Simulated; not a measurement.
# As3Se2: one candidate of a structure search, part 3 of 3

Where does this trial cell of As3Se2 go when cell and atoms are let free?

DFT PBE, scalar-relativistic, plane waves, PAW.

## Step 4: Final relaxation

The end of the coarse run is made exact in the group found at a tolerance of 0.06 Å and reduced to its primitive cell.

File input.yaml:

```yaml
crystal:
  lattice:
    - [5.2565324845, 0.0, 0.0]
    - [-2.6282662423, 4.5522906674, 0.0]
    - [0.0, 0.0, 5.9842300282]
  atoms:
    - { symbol: As, position: [0.4226835258, 0.4226835258, 0.0] }
    - { symbol: As, position: [0.5773164742, 0.0, 0.0] }
    - { symbol: As, position: [0.0, 0.5773164742, 0.0] }
    - { symbol: Se, position: [0.3333333333, 0.6666666667, 0.3645661655] }
    - { symbol: Se, position: [0.6666666667, 0.3333333333, 0.6354338345] }
basis:
  ecutwfc: 420
kpoints:
  mp_grid: { grid: [12, 12, 6] }
hamiltonian:
  xc: pbe
scf:
  occupations: { method: gaussian, width: 0.1 }
output:
  forces: true
  stress: true
  eigenvalues: true
  write_density: true
  write_potential: true
  elf: true
  volumetric_format: npy
relax:
  adjacent_minimum: "off"
  f_tol: 0.01
  max_steps: 80
  cell: { stress_tol: 0.05 }
```

The run is started by

```
$ dft run input.yaml --threads 1 --pin off --max-ram 2560MiB --backend cpu --events-out ev --progress --plain --runs-dir out
```

Standard output:

```text
Warning: RAYON_NUM_THREADS=1 ignored (pool sized by the plan → 1); use --threads N
[... 9 set-up lines as earlier in the session ...]
Crystal: 5 atoms, lattice volume = 143.198 Å³
Basis set: ecut = 420 eV, 2809 PW (Γ), exchange–correlation on 72×72×80 points (8 copies of the dense FFT grid, shifted against one another)
Bands: 47, of which v1, the nominal top of the filled ones, is band 39 counted from 1 (38 counted from 0)
[... 1 set-up line as earlier in the session ...]
Space group: P321 (ITA 150), of the structure as read, at distance tolerance 5.2e-5 Å
k-points: 100 of 864 (time reversal used)
[... 8 set-up lines as earlier in the session ...]
SCF iter   1: F=—  HF=-25504.922294 eV  |F-HF|=—  |Δ(HF+E_count)|=         —  Δρ=3.39e-3  dr2=2.76e-2  ethr=1.77e-3  ⟨swp⟩=6.5  Hψ=17580  notcnv=0
preconditioner: auto → LDOS  [metal: Δε(μ)=0.017 eV  Ē_g=9.258 eV  σ=0.100 eV  W_gap=0.10  n_scr=28 (ndim 8)  ℏωp=16.1 eV  f_vac=0.169  D(μ)=4.93/eV (n_scr^D=28)  β→1.0]
SCF iter   2: F=—  HF=-25504.921049 eV  |F-HF|=—  |Δ(HF+E_count)|=   1.25e-3  Δρ=1.67e-3  dr2=5.23e-3  ethr=3.59e-5  ⟨swp⟩=3.0  Hψ=8920  notcnv=0  defer=278
SCF iter   3: F=—  HF=-25504.919602 eV  |F-HF|=—  |Δ(HF+E_count)|=   1.45e-3  Δρ=4.04e-4  dr2=5.09e-4  ethr=6.80e-6  ⟨swp⟩=2.0  Hψ=7292  notcnv=0  defer=278
SCF iter   4: F=—  HF=-25504.919554 eV  |F-HF|=—  |Δ(HF+E_count)|=   4.80e-5  Δρ=1.01e-4  dr2=2.47e-5  ethr=6.61e-7  ⟨swp⟩=2.0  Hψ=7273  notcnv=0  defer=278
SCF iter   5: F=—  HF=-25504.919574 eV  |F-HF|=—  |Δ(HF+E_count)|=   1.98e-5  Δρ=3.12e-5  dr2=1.30e-6  ethr=3.21e-8  ⟨swp⟩=2.0  Hψ=7292  notcnv=0  defer=278
SCF iter   6: F=—  HF=-25504.919575 eV  |F-HF|=—  |Δ(HF+E_count)|=   3.89e-7  Δρ=1.05e-5  dr2=1.87e-7  ethr=1.69e-9  ⟨swp⟩=2.0  Hψ=7666  notcnv=0  defer=278
SCF iter   7: F=-25504.919575 eV  HF=-25504.919575 eV  |F-HF|=2.13e-9  |Δ(HF+E_count)|=   1.42e-7  Δρ=2.54e-6  dr2=1.07e-8  ethr=1.30e-10  ⟨swp⟩=13.0  Hψ=29855  notcnv=0
SCF 1 converged in 7 iterations: F = -25504.919575 eV  dr2 = 1.07e-8
relax step   1: F+E_penalty+E_count = -25504.91957466 eV  Δ(F+E_penalty+E_count) = +0.000e0 eV  max|allowed force component| = 1.036e-1 eV/Å  Δτ_max = 0.0000 Å  P = -0.128 GPa  Ω = 143.198 Å³  (7 SCF iters, dr2 threshold 1.00e-7 eV, accepted)
Crystal: 5 atoms, lattice volume = 144.010 Å³
Basis set: ecut = 420 eV, 2811 PW (Γ), exchange–correlation on 72×72×80 points (8 copies of the dense FFT grid, shifted against one another)
[... 2 set-up lines as earlier in the session ...]
iter 1 solved again at ethr=1.68e-6 eV; its pass at ethr=3.10e-3 eV (dr2=1.29e-3 eV) is discarded
SCF iter   1: F=—  HF=-25504.932158 eV  |F-HF|=—  |Δ(HF+E_count)|=         —  Δρ=1.36e-3  dr2=1.36e-3  ethr=1.68e-6  ⟨swp⟩=2.1  Hψ=21075  notcnv=0
preconditioner: auto → LDOS  [metal: Δε(μ)=0.024 eV  Ē_g=9.302 eV  σ=0.100 eV  W_gap=0.14  n_scr=28 (ndim 8)  ℏωp=16.1 eV  f_vac=0.174  D(μ)=5.05/eV (n_scr^D=40)  β→1.0]
SCF iter   2: F=—  HF=-25504.932253 eV  |F-HF|=—  |Δ(HF+E_count)|=   9.56e-5  Δρ=4.75e-4  dr2=3.94e-4  ethr=1.68e-6  ⟨swp⟩=2.0  Hψ=7568  notcnv=0
SCF iter   3: F=—  HF=-25504.932158 eV  |F-HF|=—  |Δ(HF+E_count)|=   9.57e-5  Δρ=7.92e-5  dr2=7.18e-6  ethr=5.11e-7  ⟨swp⟩=2.0  Hψ=7053  notcnv=0
SCF iter   4: F=-25504.932161 eV  HF=-25504.932161 eV  |F-HF|=2.07e-8  |Δ(HF+E_count)|=   3.24e-6  Δρ=1.30e-5  dr2=2.98e-7  ethr=6.49e-10  ⟨swp⟩=8.1  Hψ=35566  notcnv=0
SCF 2 converged in 4 iterations: F = -25504.932161 eV  dr2 = 2.98e-7
relax step   2: F+E_penalty+E_count = -25504.93216080 eV  Δ(F+E_penalty+E_count) = -1.259e-2 eV  max|allowed force component| = 7.802e-2 eV/Å  Δτ_max = 0.0475 Å  P = +0.038 GPa  Ω = 144.010 Å³  energy of the carried Pulay correction = -6.918e-5 eV  (4 SCF iters, dr2 threshold 5.00e-7 eV, accepted)
Crystal: 5 atoms, lattice volume = 148.661 Å³
Basis set: ecut = 420 eV, 2895 PW (Γ), exchange–correlation on 72×72×80 points (8 copies of the dense FFT grid, shifted against one another)
iter 1 solved again at ethr=6.64e-5 eV; its pass at ethr=3.10e-3 eV (dr2=5.11e-2 eV) is discarded
SCF iter   1: F=—  HF=-25504.949088 eV  |F-HF|=—  |Δ(HF+E_count)|=         —  Δρ=5.62e-3  dr2=5.02e-2  ethr=6.64e-5  ⟨swp⟩=1.2  Hψ=23621  notcnv=0
preconditioner: auto → LDOS  [metal: Δε(μ)=0.008 eV  Ē_g=9.266 eV  σ=0.100 eV  W_gap=0.04  n_scr=28 (ndim 8)  ℏωp=15.8 eV  f_vac=0.197  D(μ)=5.03/eV (n_scr^D=28)  β→1.0]
SCF iter   2: F=—  HF=-25504.948141 eV  |F-HF|=—  |Δ(HF+E_count)|=   9.47e-4  Δρ=1.51e-3  dr2=4.53e-3  ethr=6.53e-5  ⟨swp⟩=3.0  Hψ=8398  notcnv=0
SCF iter   3: F=—  HF=-25504.947044 eV  |F-HF|=—  |Δ(HF+E_count)|=   1.10e-3  Δρ=5.41e-4  dr2=4.93e-4  ethr=5.88e-6  ⟨swp⟩=2.0  Hψ=7399  notcnv=0
SCF iter   4: F=—  HF=-25504.946929 eV  |F-HF|=—  |Δ(HF+E_count)|=   1.15e-4  Δρ=1.23e-4  dr2=2.54e-5  ethr=6.41e-7  ⟨swp⟩=3.0  Hψ=8675  notcnv=0
SCF iter   5: F=—  HF=-25504.946910 eV  |F-HF|=—  |Δ(HF+E_count)|=   1.84e-5  Δρ=3.31e-5  dr2=3.76e-6  ethr=3.30e-8  ⟨swp⟩=2.0  Hψ=8564  notcnv=0
SCF iter   6: F=-25504.946910 eV  HF=-25504.946910 eV  |F-HF|=5.38e-8  |Δ(HF+E_count)|=   1.40e-7  Δρ=1.09e-5  dr2=3.25e-7  ethr=4.94e-10  ⟨swp⟩=6.9  Hψ=33691  notcnv=0
SCF 3 converged in 6 iterations: F = -25504.946910 eV  dr2 = 3.25e-7
relax step   3: F+E_penalty+E_count = -25504.94691012 eV  Δ(F+E_penalty+E_count) = -1.475e-2 eV  max|allowed force component| = 2.694e-1 eV/Å  Δτ_max = 0.1967 Å  P = -0.774 GPa  Ω = 148.661 Å³  energy of the carried Pulay correction = -4.580e-4 eV  (6 SCF iters, dr2 threshold 3.80e-7 eV, accepted)
[... 9 lines left out ...]
relax step   4: F+E_penalty+E_count = -25504.95526096 eV  Δ(F+E_penalty+E_count) = -8.351e-3 eV  max|allowed force component| = 2.937e-2 eV/Å  Δτ_max = 0.0328 Å  P = -0.078 GPa  Ω = 147.993 Å³  energy of the carried Pulay correction = -4.029e-4 eV  (5 SCF iters, dr2 threshold 5.00e-7 eV, accepted)
[... 11 lines left out ...]
relax step   5: F+E_penalty+E_count = -25504.95614954 eV  Δ(F+E_penalty+E_count) = -8.886e-4 eV  max|allowed force component| = 7.947e-3 eV/Å  Δτ_max = 0.0425 Å  P = +0.181 GPa  Ω = 147.525 Å³  energy of the carried Pulay correction = -3.642e-4 eV  (6 SCF iters, dr2 threshold 7.57e-8 eV, accepted)
[... 9 lines left out ...]
relax step   6: F+E_penalty+E_count = -25504.95658444 eV  Δ(F+E_penalty+E_count) = -4.349e-4 eV  max|allowed force component| = 5.216e-4 eV/Å  Δτ_max = 0.0101 Å  P = -0.013 GPa  Ω = 148.424 Å³  energy of the carried Pulay correction = -4.385e-4 eV  (5 SCF iters, dr2 threshold 1.34e-7 eV, accepted)
Basis set: ecut = 420 eV, 2895 PW (Γ), exchange–correlation on 72×72×90 points (8 copies of the dense FFT grid, shifted against one another)
Initial wavefunctions: pseudopotential atomic-orbital guess (no wavefunctions were taken with the density)
iter 1 solved again at ethr=8.01e-8 eV; its pass at ethr=3.10e-3 eV (dr2=6.17e-5 eV) is discarded
SCF iter   1: F=—  HF=-25504.948619 eV  |F-HF|=—  |Δ(HF+E_count)|=         —  Δρ=3.79e-4  dr2=7.72e-6  ethr=8.01e-8  ⟨swp⟩=3.0  Hψ=30503  notcnv=0
preconditioner: auto → LDOS  [metal: Δε(μ)=0.015 eV  Ē_g=9.327 eV  σ=0.100 eV  W_gap=0.08  n_scr=28 (ndim 8)  ℏωp=15.8 eV  f_vac=0.197  D(μ)=5.32/eV (n_scr^D=40)  β→1.0]
SCF iter   2: F=—  HF=-25504.957014 eV  |F-HF|=—  |Δ(HF+E_count)|=   8.40e-3  Δρ=2.37e-5  dr2=1.97e-6  ethr=1.00e-8  ⟨swp⟩=3.1  Hψ=9086  notcnv=0
SCF iter   3: F=—  HF=-25504.957004 eV  |F-HF|=—  |Δ(HF+E_count)|=   1.00e-5  Δρ=1.74e-5  dr2=4.75e-7  ethr=2.56e-9  ⟨swp⟩=2.1  Hψ=7598  notcnv=0
SCF iter   4: F=—  HF=-25504.957026 eV  |F-HF|=—  |Δ(HF+E_count)|=   2.20e-5  Δρ=4.68e-6  dr2=5.60e-8  ethr=6.17e-10  ⟨swp⟩=2.5  Hψ=7648  notcnv=0
SCF iter   5: F=—  HF=-25504.957027 eV  |F-HF|=—  |Δ(HF+E_count)|=   6.04e-7  Δρ=8.64e-7  dr2=1.01e-9  ethr=7.27e-11  ⟨swp⟩=2.9  Hψ=8841  notcnv=0
SCF iter   6: F=—  HF=-25504.957027 eV  |F-HF|=—  |Δ(HF+E_count)|=   1.52e-8  Δρ=2.53e-7  dr2=1.63e-10  ethr=1.31e-12  ⟨swp⟩=2.9  Hψ=6322  notcnv=0
SCF iter   7: F=-25504.957027 eV  HF=-25504.957027 eV  |F-HF|=6.55e-11  |Δ(HF+E_count)|=  2.18e-11  Δρ=8.85e-8  dr2=2.04e-11  ethr=1.00e-12  ⟨swp⟩=6.4  Hψ=22163  notcnv=0
the search or the solves at the SCF's close seem to have found levels that the self-consistency loop had missed (the run counts 1). By its estimate they hold under 1e-12 electrons; where the run keeps them, the occupations were computed again with them
SCF 7 converged in 7 iterations: F = -25504.957027 eV  dr2 = 2.04e-11
relax step   7: F+E_penalty+E_count = -25504.95702660 eV  Δ(F+E_penalty+E_count) = -4.422e-4 eV  max|allowed force component| = 5.190e-4 eV/Å  Δτ_max = 0.0000 Å  P = -0.012 GPa  Ω = 148.424 Å³  stress off target by 2.04e-2 GPa  SCF on the basis re-selected at this cell (its energy is not comparable with the rows above)  (7 SCF iters)
basis re-selected at this cell: Δ(F+E_penalty+E_count) = -4.422e-4 eV, ΔP = +0.000 GPa vs the last step (what re-selecting the basis moved, of the pressure what is left beyond the Pulay correction that the steps carried, after the strain that the cell walked since its last selection, with what the two solves' SCF thresholds leave and, on support functions, any second-order correction that the steps lacked; it is no measure of the basis error at this ecutwfc). The dense FFT grid was sized anew with the basis: this SCF ran on 36×36×45 points, the steps before it on 36×36×40, so part of this shift can come from that change (see relax.cell in the input reference). This SCF's stress stands 2.04e-2 GPa from its target on what of the cell is left free (relax.cell.stress_tol is 5.00e-2 GPa) and its largest allowed force component is 5.19e-4 eV/Å (relax.f_tol is 1.00e-2 eV/Å): within both
SCF converged after 7 iterations
Free energy (F): -25504.957027 eV
Harris-Foulkes:  -25504.957027 eV  (|F-HF|=6.55e-11)
Internal energy: -25504.930448 eV  (E = F + TS)
E sigma→0 (E₀):  -25504.943738 eV
Entropy (-TS):   -0.026578 eV (-5.316 meV/atom)
Fermi energy:    5.658011 eV
--- Per-component energies (eV) ---
  E_band       = -1738.243085
  E_kinetic    = 538.534759
  E_local      = -12508.913865  (includes V_loc(G=0)·N_el)
  E_nonlocal   = -3202.352281
  E_hartree    = 6363.853323
  E_xc         = -443.054107
  E_vxc        = -429.620547  (∫ρ·V_xc dr)
  E_paw        = -9326.266144  (= ΣΔE_a)
  E_vpaw       = 1136.403435  (= ΣTr[D̂ρ^β])
  E_aug_tail   = -0.001187  (compensation charges beyond the density's cutoff)
  E_ewald      = -6926.730946
  E_smearing   = -0.026578  (= −TS)
  E_closure    = 0.000000  (closes the sum)
  Σ components = -25504.957027   (vs F -25504.957027, Δ=0.00e0)
--- Forces (eV/Å), atoms counted from 1 ---
  atom   1  As     0.00025948     0.00044943     0.00000000
  atom   2  As    -0.00051896    -0.00000000     0.00000000
  atom   3  As     0.00025948    -0.00044943     0.00000000
  atom   4  Se    -0.00000000    -0.00000000     0.00049288
  atom   5  Se     0.00000000     0.00000000    -0.00049288
  max |Σ_I F_I| component: 8.64e-18 eV/Å
--- Stress (GPa, compression-positive) ---
       -0.008306       0.000000      -0.000000
        0.000000      -0.008306       0.000000
       -0.000000       0.000000      -0.020399
  P = ⅓ Tr σ = -0.0123 GPa (-0.123 kbar)
--- Band table (eV; the first three rows and the last of 100) ---
  k-point 0: bands = ["-41.6025", "-41.6023", "-41.5826", "-41.5826", "-41.5821", "-41.5821", "-41.5266", "-41.5266", "-41.5262", "-41.5262", "-30.3498", "-30.3174", "-30.3174", "-30.3100", "-30.2795", "-30.2795", "-30.2440", "-30.2440", "-30.2334", "-30.2249", "-30.2129", "-30.2129", "-30.2007", "-30.2007", "-30.1736", "-8.8043", "-6.4815", "-5.3631", "-3.0513", "-3.0513", "-0.4935", "1.7656", "2.0380", "2.0380", "4.0129", "4.1751", "4.1751", "4.4082", "4.4082", "8.3930", "8.3930", "8.9096", "9.5412", "11.4330", "12.1598", "12.1598", "12.2536"]
  k-point 1: bands = ["-41.6025", "-41.6023", "-41.5826", "-41.5826", "-41.5821", "-41.5821", "-41.5266", "-41.5266", "-41.5262", "-41.5262", "-30.3498", "-30.3174", "-30.3174", "-30.3100", "-30.2795", "-30.2795", "-30.2440", "-30.2440", "-30.2334", "-30.2249", "-30.2129", "-30.2129", "-30.2007", "-30.2007", "-30.1736", "-8.7627", "-6.6669", "-5.1970", "-3.0438", "-3.0430", "-0.6291", "1.9062", "2.0012", "2.0340", "3.7424", "3.7699", "4.2859", "4.8592", "4.9413", "8.2568", "8.4664", "8.7582", "9.0337", "11.5517", "12.1759", "12.1876", "12.2234"]
  k-point 2: bands = ["-41.6025", "-41.6023", "-41.5826", "-41.5826", "-41.5821", "-41.5821", "-41.5266", "-41.5266", "-41.5262", "-41.5262", "-30.3498", "-30.3174", "-30.3173", "-30.3100", "-30.2795", "-30.2795", "-30.2440", "-30.2440", "-30.2334", "-30.2249", "-30.2129", "-30.2129", "-30.2007", "-30.2007", "-30.1736", "-8.6674", "-6.9718", "-4.9382", "-3.0277", "-3.0269", "-0.8849", "1.9511", "1.9847", "2.2384", "3.4262", "3.4595", "4.8343", "5.3015", "5.3892", "7.8929", "8.2664", "8.4920", "8.9225", "10.9938", "11.8785", "12.2193", "12.2503"]
  k-point 99: bands = ["-41.6024", "-41.6024", "-41.5827", "-41.5824", "-41.5824", "-41.5821", "-41.5268", "-41.5264", "-41.5264", "-41.5260", "-30.3143", "-30.3143", "-30.2975", "-30.2903", "-30.2903", "-30.2798", "-30.2547", "-30.2544", "-30.2544", "-30.2212", "-30.2147", "-30.2147", "-30.2012", "-30.1997", "-30.1997", "-7.6041", "-7.6041", "-5.0560", "-5.0560", "-3.6083", "2.2540", "2.2597", "2.2597", "3.8284", "3.8284", "4.1228", "4.1883", "4.1883", "6.0961", "8.0084", "8.0084", "8.0139", "8.5696", "8.7318", "8.7318", "11.3260", "13.3266"]
--- Relaxed structure (6 steps of the walk, 6 accepted, 1 SCFs on fresh bases) ---
  F+E_penalty+E_count = -25504.95702660 eV   max|allowed force component| = 5.190e-4 eV/Å   (the final SCF, on the basis selected at the relaxed cell)
  cell:  # Å, volume = 148.4243 Å³
    - [5.335650890290362, 2.9301966842346416e-11, 3.5439207562711726e-18]
    - [-2.6678254451705574, 4.6208092167018595, -2.247598763698792e-29]
    - [4.034529810230568e-18, 2.329336871990185e-18, 6.020043531406623]
  atoms:
    - { symbol: As, position: [0.4758372917857732, 0.4758372917857732, 1.2644837466193311e-18] }
    - { symbol: As, position: [0.5241627082142267, -2.343601967325319e-18, -1.728295723856199e-18] }
    - { symbol: As, position: [2.33806307406696e-37, 0.5241627082142268, -2.319059886041998e-19] }
    - { symbol: Se, position: [0.33333333333333337, 0.6666666666666666, 0.36727095874612387] }
    - { symbol: Se, position: [0.6666666666666667, 0.3333333333333334, 0.6327290412538763] }
```

Wall time 8.9 min (1 thread of Arm Neoverse V2, shared host); peak memory 0.71 GiB.

Step by step:

| step | energy from step 1 (eV/cell) | largest force component (eV/Å) | pressure (GPa) | volume (Å³) |
| --- | --- | --- | --- | --- |
| 1 | 0.0000 | 0.1036 | -0.13 | 143.20 |
| 2 | -0.0126 | 0.0780 | 0.04 | 144.01 |
| 3 | -0.0273 | 0.2694 | -0.77 | 148.66 |
| 4 | -0.0357 | 0.0294 | -0.08 | 147.99 |
| 5 | -0.0366 | 0.0079 | 0.18 | 147.52 |
| 6 | -0.0370 | 0.0005 | -0.01 | 148.42 |
| 7 | -0.0375 | 0.0005 | -0.01 | 148.42 |

Step 1 is the start. Step 7 repeats the geometry before it on a plane-wave basis chosen anew for that cell, so its energy need not be comparable with the rows above.

|  | before | after | change |
| --- | --- | --- | --- |
| a (Å) | 5.257 | 5.336 | +1.5 % |
| b (Å) | 5.257 | 5.336 | +1.5 % |
| c (Å) | 5.984 | 6.020 | +0.6 % |
| volume (Å³/atom) | 28.64 | 29.68 | +3.6 % |
| shortest distance (Å) | 2.688 | 2.677 | -0.4 % |
| space group (0.01 Å) | P321 | P321 | same |

Forces and stress were held to the start's 6 operations: a distortion of lower symmetry was not tested.

Density in a lattice plane of the grid's cell (edges 5.34 and 5.34 Å, at 0.000 of the third edge), which holds As.

Ten even steps from ' ' (0.01 e/Å³) to '@' (29.86 e/Å³):
```
                    ::++##++::                  
                    ..::::..                    
                                                
                                                
                                                
                                                
  ....                                          
--==--..                ....                  ..
@@%%--..            ..::==--..              ..++
@@++::            ..--##%%++..            ..--%%
--..              ::**@@##--              ..--==
                  ::====::                  ....
                    ....                        
                                                
                                                
                                                
                                                
                        ..::::..                
                      ..==##++::                
                    ..==@@@@++..                
```
Columns run along the first of these edges and rows up along the second, over one cell in 24 and 20 even steps from the bottom left corner. Atoms in the plane (fractional): As at (0.48, 0.48), As at (0.52, 1.00), As at (1.00, 0.52).

ELF in the same plane.

Values, 12 rows by 12 columns:
```
0.04 0.11 0.26 0.55 0.66 0.45 0.31 0.59 0.68 0.45 0.12 0.03
0.31 0.44 0.47 0.54 0.59 0.58 0.61 0.61 0.48 0.26 0.12 0.12
0.66 0.68 0.61 0.49 0.39 0.41 0.50 0.55 0.55 0.43 0.26 0.45
0.68 0.62 0.61 0.40 0.22 0.38 0.59 0.66 0.66 0.55 0.48 0.68
0.29 0.31 0.57 0.39 0.40 0.57 0.45 0.52 0.66 0.55 0.61 0.59
0.36 0.44 0.59 0.50 0.61 0.33 0.30 0.45 0.59 0.50 0.61 0.31
0.51 0.65 0.55 0.62 0.62 0.28 0.33 0.57 0.38 0.41 0.58 0.45
0.66 0.55 0.48 0.68 0.69 0.62 0.61 0.40 0.22 0.39 0.59 0.66
0.44 0.26 0.44 0.67 0.68 0.62 0.50 0.39 0.40 0.49 0.54 0.55
0.12 0.11 0.29 0.44 0.48 0.55 0.59 0.57 0.61 0.61 0.47 0.26
0.03 0.04 0.11 0.26 0.55 0.65 0.44 0.31 0.62 0.68 0.44 0.11
0.02 0.03 0.12 0.44 0.66 0.51 0.36 0.29 0.68 0.66 0.31 0.04
```
Columns run along the first of these edges and rows up along the second, over one cell in 12 and 12 even steps from the bottom left corner. Atoms in the plane (fractional): As at (0.48, 0.48), As at (0.52, 1.00), As at (1.00, 0.52).

Both are smooth fields of the valence electrons: close to the nuclei they are not physical.

The highest ELF values outside the cores: 0.83 beside Se, off the lines to its neighbours, 0.9 Å from Se; 0.71 beside As, off the lines to its neighbours, 1.0 Å from As.

## Step 5: Changed: ecutwfc 800 eV, occupations.method methfessel_paxton, occupations.width 0.05

File input.yaml:

```yaml
crystal:
  lattice:
    - [5.3356508903, 0.0, 0.0]
    - [-2.6678254452, 4.6208092167, 0.0]
    - [0.0, 0.0, 6.0200435314]
  atoms:
    - { symbol: As, position: [0.4758372918, 0.4758372918, 0.0] }
    - { symbol: As, position: [0.5241627082, 0.0, 0.0] }
    - { symbol: As, position: [0.0, 0.5241627082, 0.0] }
    - { symbol: Se, position: [0.3333333333, 0.6666666667, 0.3672709587] }
    - { symbol: Se, position: [0.6666666667, 0.3333333333, 0.6327290413] }
basis:
  ecutwfc: "800 eV"
kpoints:
  mp_grid: { grid: [12, 12, 6] }
hamiltonian:
  xc: pbe
scf:
  occupations: { method: methfessel_paxton, width: 0.05 }
output:
  forces: true
  eigenvalues: true
  stress: true
```

The run is started by

```
$ dft run input.yaml --threads 1 --pin off --max-ram 2560MiB --backend cpu --events-out ev --progress --plain --runs-dir out
```

Standard output, shortened:

```text
Warning: RAYON_NUM_THREADS=1 ignored (pool sized by the plan → 1); use --threads N
[...]
[... 4 set-up lines as earlier in the session ...]
[...]
Crystal: 5 atoms, lattice volume = 148.424 Å³
[...]
  atom   2  As    -0.00269245    -0.00000000     0.00000000
  atom   3  As     0.00134623    -0.00233173     0.00000000
  atom   4  Se     0.00000000     0.00000000    -0.00575175
  atom   5  Se    -0.00000000     0.00000000     0.00575175
[...]
--- Stress (GPa, compression-positive) ---
       -0.048223       0.000000       0.000000
        0.000000      -0.048223       0.000000
       -0.000000       0.000000       0.001763
  P = ⅓ Tr σ = -0.0316 GPa (-0.316 kbar)
--- Band table (eV; the first three rows and the last of 100) ---
[...]
```

Run time: 2.2 min. Hardware: 1 thread of Arm Neoverse V2, shared host; peak memory 1.3 GiB.

```
    run     ending        energy change  pressure (GPa)  gap (eV)  force (eV/Å)  cycles     time
 step 4  converged                    0             0.0      0.00          0.00       -  8.9 min
variant  converged  -0.6 meV/atom (σ→0)             0.0      0.00          0.01       7  2.2 min
```

Changing the cutoff and smearing moves the energy by -0.6 meV/atom (σ→0 values). More than one kind of setting changed, and this run alone doesn't tell their shares apart.

## Step 6: Outcome

What follows sums up all 3 parts. Changes of volume or cell count from the first structure of part 1.

| quantity | value |
| --- | --- |
| symmetry at the end (tolerance 0.05 Å) | space group P321 (No. 150) |
| conventional cell | a = 5.336 Å, b = 5.336 Å, c = 6.020 Å, α = 90.00°, β = 90.00°, γ = 120.00° |
| volume | 29.68 Å³/atom |
| energy over the elements | +0.32 eV/atom |
| gap on the mesh | none (metal) |

In words: The space group P321 (No. 150) is kept, and the volume per atom grows by 29.7 % from the first guess. The formation energy is positive, so the separate elements lie lower. No finished test with a distortion of lower symmetry is shown, so the end may be a saddle point. Spin polarisation is off in the runs that give these values; a magnetic solution could lie lower. Where forces pass 15 eV/Å atoms stand far too close, the PAW spheres overlap strongly and those numbers are rough.
